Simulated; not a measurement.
# Sc2Mn: a trial structure relaxed, part 2 of 2

Where does Sc2Mn go from the start given, AlB2 type (P6/mmm, No. 191)?

DFT PBE, scalar-relativistic, plane waves, PAW. Earlier steps stand in the parts before.

### 4 A loose first relaxation

input.yaml reads:

```yaml
crystal:
  lattice:
    - [4.7697596954, 0.0, 0.0]
    - [-2.3848798477, 4.1307330662, 0.0]
    - [0.0, 0.0, 2.9353696787]
  atoms:
    - { symbol: Sc, position: [0.3333333333, 0.6666666667, 0.5], spin: -0.37 }
    - { symbol: Sc, position: [0.6666666667, 0.3333333333, 0.5], spin: -0.37 }
    - { symbol: Mn, position: [0.0, 0.0, 0.0], spin: 3.69 }
basis:
  ecutwfc: 420
kpoints:
  mp_grid: { grid: [6, 6, 6] }
hamiltonian:
  xc: pbe
scf:
  occupations: { method: gaussian, width: 0.1 }
  lower_state_search: "off"
output:
  forces: true
  stress: true
  eigenvalues: true
  populations: true
magnetization:
  spin_polarized: true
relax:
  adjacent_minimum: "off"
  f_tol: 0.04
  max_steps: 70
  cell: { stress_tol: 0.4 }
```

The run is started by

```
> dft run input.yaml --threads 1 --pin off --max-ram 2560MiB --backend cpu --events-out ev --progress --plain --runs-dir out
```

Output (excerpt; [...] marks lines left out):

```text
Warning: RAYON_NUM_THREADS=1 ignored (pool sized by the plan → 1); use --threads N
[...]
Pseudopotentials: kind: paw
Pseudopotential: Sc, paw, valence charge 11, recommended cutoff 420 eV (normal), Sc.paw
Pseudopotential: Mn, paw, valence charge 15, recommended cutoff 420 eV (normal), Mn.paw
Functional definition: PBE
[...]
Crystal: 3 atoms, lattice volume = 57.834 Å³
Basis set: ecut = 420 eV, 1119 PW (Γ), exchange–correlation on 64×64×40 points (8 copies of the dense FFT grid, shifted against one another)
Bands: 25, of which v1, the nominal top of the filled ones, is band 19 counted from 1 (18 counted from 0)
Symmetry: 24 space group operations
Space group: P6/mmm (ITA 191), of the structure as read, at distance tolerance 3.9e-5 Å
Magnetic group: BNS 191.233 (UNI 1463), of the structure as read, at distance tolerance 3.9e-5 Å
k-points: 28 of 216
[...]
Starting moments: Σ|m| = 4.43 μB on 3 of 3 sites
[...]
        0.000000      -0.054735       0.000000
        0.000000       0.000000      -0.178549
  P = ⅓ Tr σ = -0.0960 GPa (-0.960 kbar)
--- Band table (eV; the first three rows and the last of 56) ---
[... band rows left out ...]
[...]
--- Relaxed structure (1 steps of the walk, 1 accepted, 1 SCFs on fresh bases) ---
  F+E_penalty+E_count = -8169.71683075 eV   max|allowed force component| = 2.190e-16 eV/Å   (the final SCF, on the basis selected at the relaxed cell)
  cell:  # Å, volume = 57.8344 Å³
    - [4.769759695421058, 0.0, 0.0]
    - [-2.384879847710529, 4.130733066181763, 0.0]
    - [0.0, 0.0, 2.9353696787]
  atoms:
    - { symbol: Sc, position: [0.33333333333333337, 0.6666666666666667, 0.49999999999999994] }
    - { symbol: Sc, position: [0.6666666666666667, 0.33333333333333337, 0.49999999999999994] }
    - { symbol: Mn, position: [0.0, 0.0, 0.0] }
--- Löwdin populations: 3 sites ---
  site symbol       q [e]    m [muB]
     0     Sc     11.0002    -0.5967
     1     Sc     11.0002    -0.5967
     2     Mn     14.5480     3.4344
  spilling = 0.012208 (of n_electrons = 37.000000)
```

It took 10 s on 1 thread of Intel Xeon Platinum 8488C (Sapphire Rapids), shared host; peak memory 0.42 GiB.

Step by step:

```
step  energy from step 1 (eV/cell)  largest force component (eV/Å)  pressure (GPa)  volume (Å³)
   1                        0.0000                          0.0000           -0.10        57.83
   2                        0.0000                          0.0000           -0.10        57.83
```

Step 1 is the start. Step 2 repeats the geometry before it on a plane-wave basis chosen anew for that cell, so its energy need not be comparable with the rows above.

|  | before | after | change |
| --- | --- | --- | --- |
| a (Å) | 4.770 | 4.770 | 0.0 % |
| b (Å) | 4.770 | 4.770 | 0.0 % |
| c (Å) | 2.935 | 2.935 | 0.0 % |
| volume (Å³/atom) | 19.28 | 19.28 | 0.0 % |
| shortest distance (Å) | 2.754 | 2.754 | 0.0 % |
| space group (0.01 Å) | P6/mmm | P6/mmm | same |

The run keeps the 24 symmetry operations of the start, so it could not have lowered the symmetry.

By site:

```csv
atom,moment in the atom's sphere (μB),Löwdin electrons
Sc1,-0.37,11.00
Sc2,-0.37,11.00
Mn3,3.28,14.55
```

The Löwdin counts miss 0.45 of the 37 electrons, which the atomic orbitals do not span, so they are no charges.

### 5 Relaxing cell and atoms

input.yaml reads:

```yaml
crystal:
  lattice:
    - [4.7697596954, 0.0, 0.0]
    - [-2.3848798477, 4.1307330662, 0.0]
    - [0.0, 0.0, 2.9353696787]
  atoms:
    - { symbol: Sc, position: [0.3333333333, 0.6666666667, 0.5], spin: -0.4 }
    - { symbol: Sc, position: [0.6666666667, 0.3333333333, 0.5], spin: -0.4 }
    - { symbol: Mn, position: [0.0, 0.0, 0.0], spin: 3.61 }
basis:
  ecutwfc: 420
kpoints:
  mp_grid: { grid: [12, 12, 16] }
hamiltonian:
  xc: pbe
scf:
  occupations: { method: gaussian, width: 0.1 }
output:
  forces: true
  stress: true
  eigenvalues: true
  populations: true
magnetization:
  spin_polarized: true
relax:
  adjacent_minimum: "off"
  f_tol: 0.01
  max_steps: 80
  cell: { stress_tol: 0.05 }
```

The run is started by

```
> dft run input.yaml --threads 1 --pin off --max-ram 2560MiB --backend cpu --events-out ev --progress --plain --runs-dir out
```

Output (excerpt; [...] marks lines left out):

```text
Warning: RAYON_NUM_THREADS=1 ignored (pool sized by the plan → 1); use --threads N
[...]
Pseudopotentials: kind: paw
Pseudopotential: Sc, paw, valence charge 11, recommended cutoff 420 eV (normal), Sc.paw
Pseudopotential: Mn, paw, valence charge 15, recommended cutoff 420 eV (normal), Mn.paw
Functional definition: PBE
[...]
Crystal: 3 atoms, lattice volume = 57.834 Å³
Basis set: ecut = 420 eV, 1119 PW (Γ), exchange–correlation on 64×64×40 points (8 copies of the dense FFT grid, shifted against one another)
Bands: 25, of which v1, the nominal top of the filled ones, is band 19 counted from 1 (18 counted from 0)
Symmetry: 24 space group operations
Space group: P6/mmm (ITA 191), of the structure as read, at distance tolerance 3.9e-5 Å
Magnetic group: BNS 191.233 (UNI 1463), of the structure as read, at distance tolerance 3.9e-5 Å
k-points: 171 of 2304
[...]
Starting moments: Σ|m| = 4.41 μB on 3 of 3 sites
[...]
       -0.000000      -0.008973       0.000000
        0.000000       0.000000      -0.007916
  P = ⅓ Tr σ = -0.0086 GPa (-0.086 kbar)
--- Band table (eV; the first three rows and the last of 342) ---
[... band rows left out ...]
[...]
--- Relaxed structure (3 steps of the walk, 3 accepted, 1 SCFs on fresh bases) ---
  F+E_penalty+E_count = -8169.72767401 eV   max|allowed force component| = 7.401e-17 eV/Å   (the final SCF, on the basis selected at the relaxed cell)
  cell:  # Å, volume = 57.6808 Å³
    - [4.770942290100466, 0.0, 0.0]
    - [-2.385471145050233, 4.131757223216511, 0.0]
    - [0.0, 0.0, 2.926123717917043]
  atoms:
    - { symbol: Sc, position: [0.3333333333333333, 0.6666666666666666, 0.49999999999999994] }
    - { symbol: Sc, position: [0.6666666666666666, 0.3333333333333333, 0.49999999999999994] }
    - { symbol: Mn, position: [4.647491805192404e-36, -3.108294038096674e-35, 0.0] }
--- Löwdin populations: 3 sites ---
  site symbol       q [e]    m [muB]
     0     Sc     11.0029    -0.5974
     1     Sc     11.0029    -0.5974
     2     Mn     14.5500     3.4474
  spilling = 0.012008 (of n_electrons = 37.000000)
```

It took 1.9 min on 1 thread of Intel Xeon Platinum 8488C (Sapphire Rapids), shared host; peak memory 0.69 GiB.

Relaxation path:

```
step  energy from step 1 (eV/cell)  largest force component (eV/Å)  pressure (GPa)  volume (Å³)
   1                        0.0000                          0.0000           -0.17        57.83
   2                       -0.0002                          0.0000            0.10        57.58
   3                       -0.0004                          0.0000           -0.01        57.68
   4                       -0.0003                          0.0000           -0.01        57.68
```

Step 1 is the start. Step 4 repeats the geometry before it on a plane-wave basis chosen anew for that cell, so its energy need not be comparable with the rows above.

|  | before | after | change |
| --- | --- | --- | --- |
| a (Å) | 4.770 | 4.771 | 0.0 % |
| b (Å) | 4.770 | 4.771 | 0.0 % |
| c (Å) | 2.935 | 2.926 | -0.3 % |
| volume (Å³/atom) | 19.28 | 19.23 | -0.3 % |
| shortest distance (Å) | 2.754 | 2.755 | 0.0 % |
| space group (0.01 Å) | P6/mmm | P6/mmm | same |

Forces and stress were held to the start's 24 operations: a distortion of lower symmetry was not tested.

Per atom:

```csv
atom,moment in the atom's sphere (μB),Löwdin electrons
Sc1,-0.37,11.00
Sc2,-0.37,11.00
Mn3,3.29,14.55
```

The Löwdin counts miss 0.44 of the 37 electrons, which the atomic orbitals do not span, so they are no charges.

### 6 Results

What follows sums up all 2 parts. Changes of volume or cell count from the first structure of part 1.

Formation energies count from the elements, computed with the same settings in runs not shown here.

| quantity | value |
| --- | --- |
| cell | a = 4.771 Å, b = 4.771 Å, c = 2.926 Å, α = 90.00°, β = 90.00°, γ = 120.00° |
| space group | P6/mmm (No. 191) |
| volume | 19.23 Å³/atom |
| gap on the mesh | none (metal) |
| formation energy from the elements | +0.254 eV/atom |
| largest moment | 3.29 μB |

**Reading.** The space group stayed P6/mmm, and from the first guess the volume went from 16.14 to 19.23 Å³/atom. The formation energy of +0.25 eV/atom is positive, so the elements lie lower than this structure; another structure of the compound can lie lower.
